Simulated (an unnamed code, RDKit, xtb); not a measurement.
# Isomers of C5H10OSi, a sample narrowed down

A sample of isomers of C5H10OSi is drawn. Aim: find which of them has the lowest free energy at 298.15 K, then its properties. The sample is small against all isomers, and the most stable one of this formula need not be in it.

Plan: many cheap relaxations first (GFN2-xTB), then density-functional screening, relaxation at r2SCAN-D4/def2-SVP, vibrations (at GFN2-xTB) and a final energy. The numbers are computed, not measured.

**1. Drawing up candidates**

Isomers were taken from a list of plausible structures; this is a sample, not all of them. That gives 14 candidates.

```
label                  SMILES     spin
 c012        C=CC(=O)[SiH2]CC  singlet
 c019      C=C/C=C(/C)O[SiH3]  singlet
 c037    C[C@@H]1C=CC[SiH2]O1  singlet
 c227       C=CC1(O[SiH3])CC1  singlet
 c257      C/C=C\C(=O)C[SiH3]  singlet
 c262        C=C(CC=O)[SiH2]C  singlet
 c338          CO[SiH]1CC=CC1  singlet
 c369         CC#C[Si@H](O)CC  singlet
 c651        C[SiH2]/C=C/CC=O  singlet
 c685  CO/C=C/[C@@H]1C[SiH2]1  singlet
 c777    C[C@@H]1CC=CO[SiH2]1  singlet
 c862        C=C(C)[SiH]1COC1  singlet
 c944         C#C[Si@H](CC)OC  singlet
 c979  C=C([SiH3])[C@@H]1CCO1  singlet
```

Candidates are built by distance geometry, with a force field where one applies, in up to four conformers (letters a to d).

**2. Cheap relaxation of all starts**

All 38 starts are relaxed the same way. One of them, c037a (taken from a list of plausible isomers, embedded by distance geometry and MMFF94), in full:

Input file start.xyz:

```xyz
17
c037a
C     -0.994410     2.587294    -1.715975
C     -0.539390     1.426745    -0.754819
C     -0.106297     1.990135     0.617609
C      0.917092     1.589369     1.367465
C      1.855434     0.466482     0.968982
O      0.442857     0.730494    -1.452772
Si     1.400287    -0.397834    -0.634100
H     -1.822025     3.169646    -1.251634
H     -0.146343     3.275755    -1.876770
H     -1.260879     2.248708    -2.660614
H     -1.422292     0.817092    -0.604177
H     -0.754272     2.800646     1.008500
H      1.098883     2.098326     2.301723
H      2.868789     0.868313     0.903643
H      1.867965    -0.242214     1.798586
H      2.604799    -0.795127    -1.413710
H      0.543280    -1.583613    -0.381207
```

Command:

```sh
$ xtb start.xyz --gfn 2 --opt
```

What it wrote, shortened:

```text
* xtb version 6.7.1
[...]
          :  # basis functions                  44          :
[...]
          :  # electrons                        40          :
[...]
          :  Hamiltonian                  GFN2-xTB          :
[...]
          :  net charge                          0          :
          :  unpaired electrons                  0          :
[...]
   *** convergence criteria satisfied after 12 iterations ***
[...]
   *** GEOMETRY OPTIMIZATION CONVERGED AFTER 68 ITERATIONS ***
[...]
   *** convergence criteria satisfied after 3 iterations ***
[...]
         ::                     SUMMARY                     ::
         :::::::::::::::::::::::::::::::::::::::::::::::::::::
         :: total energy             -21.627869032288 Eh    ::
         :: gradient norm              0.000486339452 Eh/a0 ::
         :: HOMO-LUMO gap              5.012380725979 eV    ::
         ::.................................................::
         :: SCC energy               -21.913026945777 Eh    ::
         :: -> isotropic ES            0.035113602584 Eh    ::
         :: -> anisotropic ES          0.005361774617 Eh    ::
         :: -> anisotropic XC          0.007132969492 Eh    ::
         :: -> dispersion             -0.012804890890 Eh    ::
         :: repulsion energy           0.285157913489 Eh    ::
         :: add. restraining           0.000000000000 Eh    ::
         :: total charge               0.000000000000 e     ::
         :::::::::::::::::::::::::::::::::::::::::::::::::::::
[...]
        20        2.0000           -0.3833915             -10.4326 (HOMO)
        21                         -0.1991899              -5.4202 (LUMO)
[...]
     #   Z          covCN         q      C6AA      α(0)
     1   6          3.755    -0.113    22.723     6.797
     2   6          3.813     0.120    18.618     6.142
     3   6          2.892    -0.072    29.803     8.951
     4   6          2.910    -0.034    28.841     8.806
     5   6          3.702    -0.158    23.724     6.964
     6   8          1.621    -0.365    20.195     6.066
     7  14          3.592     0.522    97.667    18.989
     8   1          0.925     0.043     2.407     2.426
     9   1          0.925     0.043     2.403     2.424
    10   1          0.925     0.049     2.334     2.389
    11   1          0.923     0.033     2.538     2.492
    12   1          0.925     0.027     2.625     2.534
    13   1          0.925     0.023     2.695     2.567
    14   1          0.924     0.031     2.567     2.505
[...]
     #   Z sym  total        # sym  WBO       # sym  WBO       # sym  WBO
 ---------------------------------------------------------------------------
     1   6      3.995 --     9      0.987     8      0.986    10      0.985
                             2      0.984
     2   6      3.946 --     3      1.007     1      0.984     6      0.973
                            11      0.955
     3   6      3.988 --     4      1.929     2      1.007    12      0.966
     4   6      3.991 --     3      1.929     5      1.047    13      0.964
     5   6      3.976 --     4      1.047    15      0.973    14      0.962
                             7      0.868
     6   8      2.285 --     7      1.165     2      0.973
     7  14      3.818 --     6      1.165    17      0.881    16      0.881
                             5      0.868
     8   1      0.998 --     1      0.986
     9   1      0.998 --     1      0.987
[...]
molecular dipole:
                 x           y           z       tot (Debye)
 q only:        0.284       0.177      -0.116
   full:        0.151       0.505       0.141       1.386
molecular quadrupole (traceless):
[...]
          | TOTAL ENERGY              -21.627869032288 Eh   |
          | GRADIENT NORM               0.000486339452 Eh/α |
          | HOMO-LUMO GAP               5.012380725979 eV   |
           -------------------------------------------------
[...]
```

**3. Distinct minima at GFN2-xTB**

38 of the 38 relaxations converged; 1 ended on a minimum already found. 37 distinct structures remain, the lowest 22 here:

```
label  start            SMILES after     spin  energy (kcal/mol)
c777a  drawn    C[C@@H]1CC=CO[SiH2]1  singlet                0.0
c777b  drawn    C[C@@H]1CC=CO[SiH2]1  singlet                0.3
c037a  drawn    C[C@@H]1C=CC[SiH2]O1  singlet                1.6
c037b  drawn    C[C@@H]1C=CC[SiH2]O1  singlet                1.6
c019a  drawn      C=C/C=C(/C)O[SiH3]  singlet               11.9
c338a  drawn          CO[SiH]1CC=CC1  singlet               15.9
c227a  drawn       C=CC1(O[SiH3])CC1  singlet               17.8
c227b  drawn       C=CC1(O[SiH3])CC1  singlet               18.4
c369b  drawn         CC#C[Si@H](O)CC  singlet               33.3
c369a  drawn         CC#C[Si@H](O)CC  singlet               33.8
c369c  drawn         CC#C[Si@H](O)CC  singlet               34.5
c257a  drawn      C/C=C\C(=O)C[SiH3]  singlet               43.7
c944b  drawn         C#C[Si@H](CC)OC  singlet               45.3
c257b  drawn      C/C=C\C(=O)C[SiH3]  singlet               45.6
c944a  drawn         C#C[Si@H](CC)OC  singlet               46.2
c257c  drawn      C/C=C\C(=O)C[SiH3]  singlet               46.4
c944d  drawn         C#C[Si@H](CC)OC  singlet               46.6
c944c  drawn         C#C[Si@H](CC)OC  singlet               47.2
c979b  drawn  C=C([SiH3])[C@@H]1CCO1  singlet               55.1
c979a  drawn  C=C([SiH3])[C@@H]1CCO1  singlet               57.7
c262d  drawn        C=C(CC=O)[SiH2]C  singlet               59.9
c262a  drawn        C=C(CC=O)[SiH2]C  singlet               60.4
```

**4. Screening with a density functional**

A choice of the minima (the low ones first, few conformers of a pattern, up to a cap) and the lowest that fell apart get a single point at r2SCAN-D4/def2-SVP on the tight-binding geometry, and one at HF/STO-3G for comparison. The lowest singlets are also tried as triplets at the same geometry (label ending in t). The first, c777a:

Input file input.yaml:

```yaml
basis:
  gaussian:
    orbitals: def2-SVP
crystal:
  periodic: [false, false, false]
  atoms:
    - {symbol: C, position_ang: [-1.074979, -0.222697, -0.362150]}
    - {symbol: C, position_ang: [0.397531, -0.446290, -0.036201]}
    - {symbol: C, position_ang: [0.657753, -0.211087, 1.458275]}
    - {symbol: C, position_ang: [2.102954, -0.346632, 1.839437]}
    - {symbol: C, position_ang: [3.120069, 0.000335, 1.066230]}
    - {symbol: O, position_ang: [3.020869, 0.507149, -0.186973]}
    - {symbol: Si, position_ang: [1.613384, 0.649813, -1.009913]}
    - {symbol: H, position_ang: [-1.708765, -0.876942, 0.236355]}
    - {symbol: H, position_ang: [-1.361779, 0.806744, -0.158247]}
    - {symbol: H, position_ang: [-1.267702, -0.426237, -1.412684]}
    - {symbol: H, position_ang: [0.633702, -1.496248, -0.246521]}
    - {symbol: H, position_ang: [0.316319, 0.796535, 1.725080]}
    - {symbol: H, position_ang: [0.064777, -0.913448, 2.051954]}
    - {symbol: H, position_ang: [2.318141, -0.728347, 2.825133]}
    - {symbol: H, position_ang: [4.150579, -0.102067, 1.380214]}
    - {symbol: H, position_ang: [1.197985, 2.052970, -0.985331]}
    - {symbol: H, position_ang: [1.925092, 0.145120, -2.340963]}
hamiltonian:
  xc: r2scan
  dispersion: d4
scf:
  lower_state_search: off
```

Command:

```sh
$ dft run input.yaml --threads 4 --pin off --max-ram 7830MiB --events-out events.jsonl --progress --plain --runs-dir runs
```

What it wrote, shortened:

```text
Warning: RAYON_NUM_THREADS=4 ignored (pool sized by the plan → 4); use --threads N
Functional definition: r2SCAN
  name "r2SCAN"
[...]
1709 factors; their error is unknown
[...]
mean field -15260.13611877 eV, -560.7996586729 hartree, gradient 3.9e-6 eV, S^2 0.000000; 0 other end points of the search recorded, 0 dependent functions left out
reference -15260.13613062 eV, -560.7996591084 hartree; 31, 31 occupied and 121, 121 virtual orbitals, 1709 factors
Total energy: -15260.25312253 eV, -560.8039584818 hartree
Checks for a lower state left out: stability, starts, cluster_reference, orbital_swaps, neighbouring_geometries, increment
```

Run time: 4.2 s. Hardware: 4 threads of Arm Neoverse N1, shared host; peak memory 0.2 GiB.

Relative energies in kcal/mol, each column from its lowest structure that stays in one piece:

```
 label                SMILES     spin  GFN2-xTB  HF/STO-3G  r2SCAN-D4/def2-SVP
 c777a  C[C@@H]1CC=CO[SiH2]1  singlet       0.0        0.0                 0.0
 c338a        CO[SiH]1CC=CC1  singlet      15.9        1.1                 0.1
 c777b  C[C@@H]1CC=CO[SiH2]1  singlet       0.3        0.9                 0.4
 c037b  C[C@@H]1C=CC[SiH2]O1  singlet       1.6        5.7                 0.8
 c037a  C[C@@H]1C=CC[SiH2]O1  singlet       1.6        5.7                 1.3
 c019a    C=C/C=C(/C)O[SiH3]  singlet      11.9       52.8                20.0
 c227a     C=CC1(O[SiH3])CC1  singlet      17.8       59.7                34.5
 c227b     C=CC1(O[SiH3])CC1  singlet      18.4       60.7                37.2
c777at  C[C@@H]1CC=CO[SiH2]1  triplet         –          –                95.3
c338at        CO[SiH]1CC=CC1  triplet         –          –                98.6
```

**5. Refinement at r2SCAN-D4/def2-SVP**

3 candidates are relaxed at r2SCAN-D4/def2-SVP (chosen among the lowest in one piece, one conformer a pattern). The first, c777a:

Input file input.yaml:

```yaml
basis:
  gaussian:
    orbitals: def2-SVP
crystal:
  periodic: [false, false, false]
  atoms:
    - symbol: C
      position_ang: [-1.074979, -0.222697, -0.362150]
    - symbol: C
      position_ang: [0.397531, -0.446290, -0.036201]
    - symbol: C
      position_ang: [0.657753, -0.211087, 1.458275]
    - symbol: C
      position_ang: [2.102954, -0.346632, 1.839437]
    - symbol: C
      position_ang: [3.120069, 0.000335, 1.066230]
    - symbol: O
      position_ang: [3.020869, 0.507149, -0.186973]
    - symbol: Si
      position_ang: [1.613384, 0.649813, -1.009913]
    - symbol: H
      position_ang: [-1.708765, -0.876942, 0.236355]
    - symbol: H
      position_ang: [-1.361779, 0.806744, -0.158247]
    - symbol: H
      position_ang: [-1.267702, -0.426237, -1.412684]
    - symbol: H
      position_ang: [0.633702, -1.496248, -0.246521]
    - symbol: H
      position_ang: [0.316319, 0.796535, 1.725080]
    - symbol: H
      position_ang: [0.064777, -0.913448, 2.051954]
    - symbol: H
      position_ang: [2.318141, -0.728347, 2.825133]
    - symbol: H
      position_ang: [4.150579, -0.102067, 1.380214]
    - symbol: H
      position_ang: [1.197985, 2.052970, -0.985331]
    - symbol: H
      position_ang: [1.925092, 0.145120, -2.340963]
hamiltonian:
  xc: r2scan
  dispersion: d4
scf:
  lower_state_search: off
relax:
  f_tol: 0.006
```

Command:

```sh
$ dft run input.yaml --threads 4 --pin off --max-ram 7830MiB --events-out events.jsonl --progress --plain --runs-dir runs
```

What it wrote:

```text
Warning: RAYON_NUM_THREADS=4 ignored (pool sized by the plan → 4); use --threads N
The last accepted step is kept in runs//last_step.txt (removed where the run ends without a failure and the disk answers)
[... 2 set-up lines as earlier in the session ...]
  parameter k0 = 0.174
  parameter k1 = 0.065
  parameter a1 = 4.9479
  exchange = r2scan_x(k0 = k0, k1 = k1, a1 = a1)
  correlation = r2scan_c
these checks for a lower state are left out or cut short: stability, starts, cluster_reference, orbital_swaps, neighbouring_geometries, increment
1709 factors; their error is unknown
mean field evaluation 1: about -15248.1906 eV, gradient 7.0e1 eV
mean field evaluation 2: about -15236.6102 eV, gradient 9.7e1 eV
mean field evaluation 4: about -15260.1113 eV, gradient 7.0e0 eV
mean field evaluation 8: about -15260.2386 eV, gradient 2.0e-1 eV
mean field evaluation 16: about -15260.1361 eV, gradient 3.1e-4 eV
mean field -15260.13611699 eV, -560.7996586077 hartree, gradient 5.9e-6 eV, S^2 0.000000; 0 other end points of the search recorded, 0 dependent functions left out
the calculation of the forces begins
reference -15260.13612884 eV, -560.7996590432 hartree; 31, 31 occupied and 121, 121 virtual orbitals, 1709 factors
relax step   1: F+E_penalty+E_count = -15260.25310890 eV  Δ(F+E_penalty+E_count) = +0.000e0 eV  max|allowed force component| = 1.473e0 eV/Å  Δτ_max = 0.0000 Å  (19 SCF iters, accepted)
these checks for a lower state are left out or cut short: stability, starts, cluster_reference, orbital_swaps, neighbouring_geometries, increment
1709 factors; their error is unknown
mean field -15260.27050815 eV, -560.8045973915 hartree, gradient 3.2e-6 eV, S^2 0.000000; 0 other end points of the search recorded, 0 dependent functions left out
the calculation of the forces begins
reference -15260.27052009 eV, -560.8045978303 hartree; 31, 31 occupied and 121, 121 virtual orbitals, 1709 factors
relax step   2: F+E_penalty+E_count = -15260.38687751 eV  Δ(F+E_penalty+E_count) = -1.338e-1 eV  max|allowed force component| = 8.842e-1 eV/Å  Δτ_max = 0.0797 Å  (20 SCF iters, accepted)
these checks for a lower state are left out or cut short: stability, starts, cluster_reference, orbital_swaps, neighbouring_geometries, increment
1709 factors; their error is unknown
mean field evaluation 32: about -15260.3894 eV, gradient 1.0e-2 eV
mean field -15260.29156286 eV, -560.8053711379 hartree, gradient 3.3e-6 eV, S^2 0.000000; 0 other end points of the search recorded, 0 dependent functions left out
the calculation of the forces begins
reference -15260.29157482 eV, -560.8053715776 hartree; 31, 31 occupied and 121, 121 virtual orbitals, 1709 factors
relax step   3: F+E_penalty+E_count = -15260.40789942 eV  Δ(F+E_penalty+E_count) = -2.102e-2 eV  max|allowed force component| = 3.497e-1 eV/Å  Δτ_max = 0.0418 Å  (20 SCF iters, accepted)
[... from here on, the SCF cycles and remarks between the steps are left out ...]
relax step   4: F+E_penalty+E_count = -15260.40894708 eV  Δ(F+E_penalty+E_count) = -1.048e-3 eV  max|allowed force component| = 2.820e-1 eV/Å  Δτ_max = 0.0339 Å  (22 SCF iters, accepted)
relax step   5: F+E_penalty+E_count = -15260.41292250 eV  Δ(F+E_penalty+E_count) = -3.975e-3 eV  max|allowed force component| = 4.929e-2 eV/Å  Δτ_max = 0.0260 Å  (20 SCF iters, accepted)
relax step   6: F+E_penalty+E_count = -15260.41388744 eV  Δ(F+E_penalty+E_count) = -9.649e-4 eV  max|allowed force component| = 6.441e-2 eV/Å  Δτ_max = 0.0180 Å  (20 SCF iters, accepted)
relax step   7: F+E_penalty+E_count = -15260.41526928 eV  Δ(F+E_penalty+E_count) = -1.382e-3 eV  max|allowed force component| = 8.234e-2 eV/Å  Δτ_max = 0.0350 Å  (22 SCF iters, accepted)
relax step   8: F+E_penalty+E_count = -15260.41682630 eV  Δ(F+E_penalty+E_count) = -1.557e-3 eV  max|allowed force component| = 7.502e-2 eV/Å  Δτ_max = 0.0717 Å  (21 SCF iters, accepted)
relax step   9: F+E_penalty+E_count = -15260.41731388 eV  Δ(F+E_penalty+E_count) = -4.876e-4 eV  max|allowed force component| = 5.136e-2 eV/Å  Δτ_max = 0.0188 Å  (22 SCF iters, accepted)
relax step  10: F+E_penalty+E_count = -15260.41758848 eV  Δ(F+E_penalty+E_count) = -2.746e-4 eV  max|allowed force component| = 1.168e-2 eV/Å  Δτ_max = 0.0139 Å  (22 SCF iters, accepted)
relax step  11: F+E_penalty+E_count = -15260.41762469 eV  Δ(F+E_penalty+E_count) = -3.621e-5 eV  max|allowed force component| = 6.614e-3 eV/Å  Δτ_max = 0.0047 Å  (23 SCF iters, accepted)
these checks for a lower state are left out or cut short: stability, starts, cluster_reference, orbital_swaps, neighbouring_geometries, increment
1709 factors; their error is unknown
mean field evaluation 96: about -15260.3013 eV, gradient 8.6e-5 eV
mean field -15260.30132006 eV, -560.8057297086 hartree, gradient 2.0e-6 eV, S^2 0.000000; 0 other end points of the search recorded, 0 dependent functions left out
the calculation of the forces begins
reference -15260.30133198 eV, -560.8057301464 hartree; 31, 31 occupied and 121, 121 virtual orbitals, 1709 factors
relax step  12: F+E_penalty+E_count = -15260.41763572 eV  Δ(F+E_penalty+E_count) = -1.104e-5 eV  max|allowed force component| = 4.540e-3 eV/Å  Δτ_max = 0.0036 Å  (13 SCF iters, accepted)
Total energy: -15260.41764764 eV, -560.8100046680 hartree
Atom 0 at    -1.077373    -0.224583    -0.396264 Å, force    -0.001463     0.000964     0.001734 eV/Å
Atom 1 at     0.390968    -0.443204    -0.031267 Å, force     0.001308    -0.000484     0.000474 eV/Å
Atom 2 at     0.658909    -0.219809     1.472570 Å, force    -0.000279     0.000730     0.001021 eV/Å
Atom 3 at     2.111926    -0.286746     1.869536 Å, force     0.000567    -0.001027    -0.004540 eV/Å
Atom 4 at     3.159670    -0.034571     1.063618 Å, force    -0.002443    -0.003569    -0.002136 eV/Å
Atom 5 at     3.101749     0.338494    -0.245682 Å, force     0.001249     0.002216     0.000101 eV/Å
Atom 6 at     1.607892     0.619445    -0.993457 Å, force     0.000802     0.000990     0.001095 eV/Å
Atom 7 at    -1.737199    -0.875082     0.203628 Å, force    -0.000552    -0.000359     0.000375 eV/Å
Atom 8 at    -1.387263     0.817115    -0.206086 Å, force    -0.000610     0.000887     0.000088 eV/Å
Atom 9 at    -1.277852    -0.442981    -1.457864 Å, force     0.000951    -0.000201    -0.000729 eV/Å
Atom 10 at     0.672592    -1.488870    -0.267550 Å, force     0.001168    -0.000182    -0.001140 eV/Å
Atom 11 at     0.229540     0.758529     1.774224 Å, force    -0.000641     0.000203     0.000300 eV/Å
Atom 12 at     0.087383    -0.968136     2.053079 Å, force    -0.000747    -0.000583    -0.000447 eV/Å
Atom 13 at     2.349743    -0.558489     2.902421 Å, force     0.000622     0.002073     0.002263 eV/Å
Atom 14 at     4.192701    -0.117686     1.419587 Å, force     0.000055     0.000414     0.000804 eV/Å
Atom 15 at     1.261884     2.070668    -0.890540 Å, force    -0.001097     0.000792     0.001669 eV/Å
Atom 16 at     1.760661     0.244579    -2.426259 Å, force     0.001110    -0.002863    -0.000934 eV/Å
Dipole moment:    -0.288900    -0.089617     0.069915 e Å
Checks for a lower state left out: stability, starts, cluster_reference, orbital_swaps, neighbouring_geometries, increment
```

Wall time 50 s (4 threads of Arm Neoverse N1, shared host); peak memory 0.22 GiB.

Energy change by step (eV): 0.0000, -0.1338, -0.1548, -0.1558, -0.1598, -0.1608, -0.1622, -0.1637, -0.1642, -0.1645, -0.1645, -0.1645.

After the run. Some bond lengths: C1–C2 1.529 Å, C2–C3 1.544 Å, C3–C4 1.508 Å, C4–C5 1.346 Å, C5–O6 1.363 Å, C2–Si7 1.880 Å, O6–Si7 1.694 Å, C1–H8 1.104 Å, C1–H9 1.103 Å, C1–H10 1.102 Å, C2–H11 1.108 Å, C3–H12 1.110 Å, C3–H13 1.106 Å, C4–H14 1.094 Å, C5–H15 1.096 Å, Si7–H16 1.495 Å. Some angles: C1–C2–C3 112.2°, C1–C2–Si7 114.7°, C3–C2–Si7 107.7°, C2–C3–C4 114.7°, C3–C4–C5 125.8°, C4–C5–O6 126.4°, C5–O6–Si7 120.5°, C2–Si7–O6 104.5°, C1–C2–H11 109.2°, C3–C2–H11 107.5°.

[end of part 1 of 2]
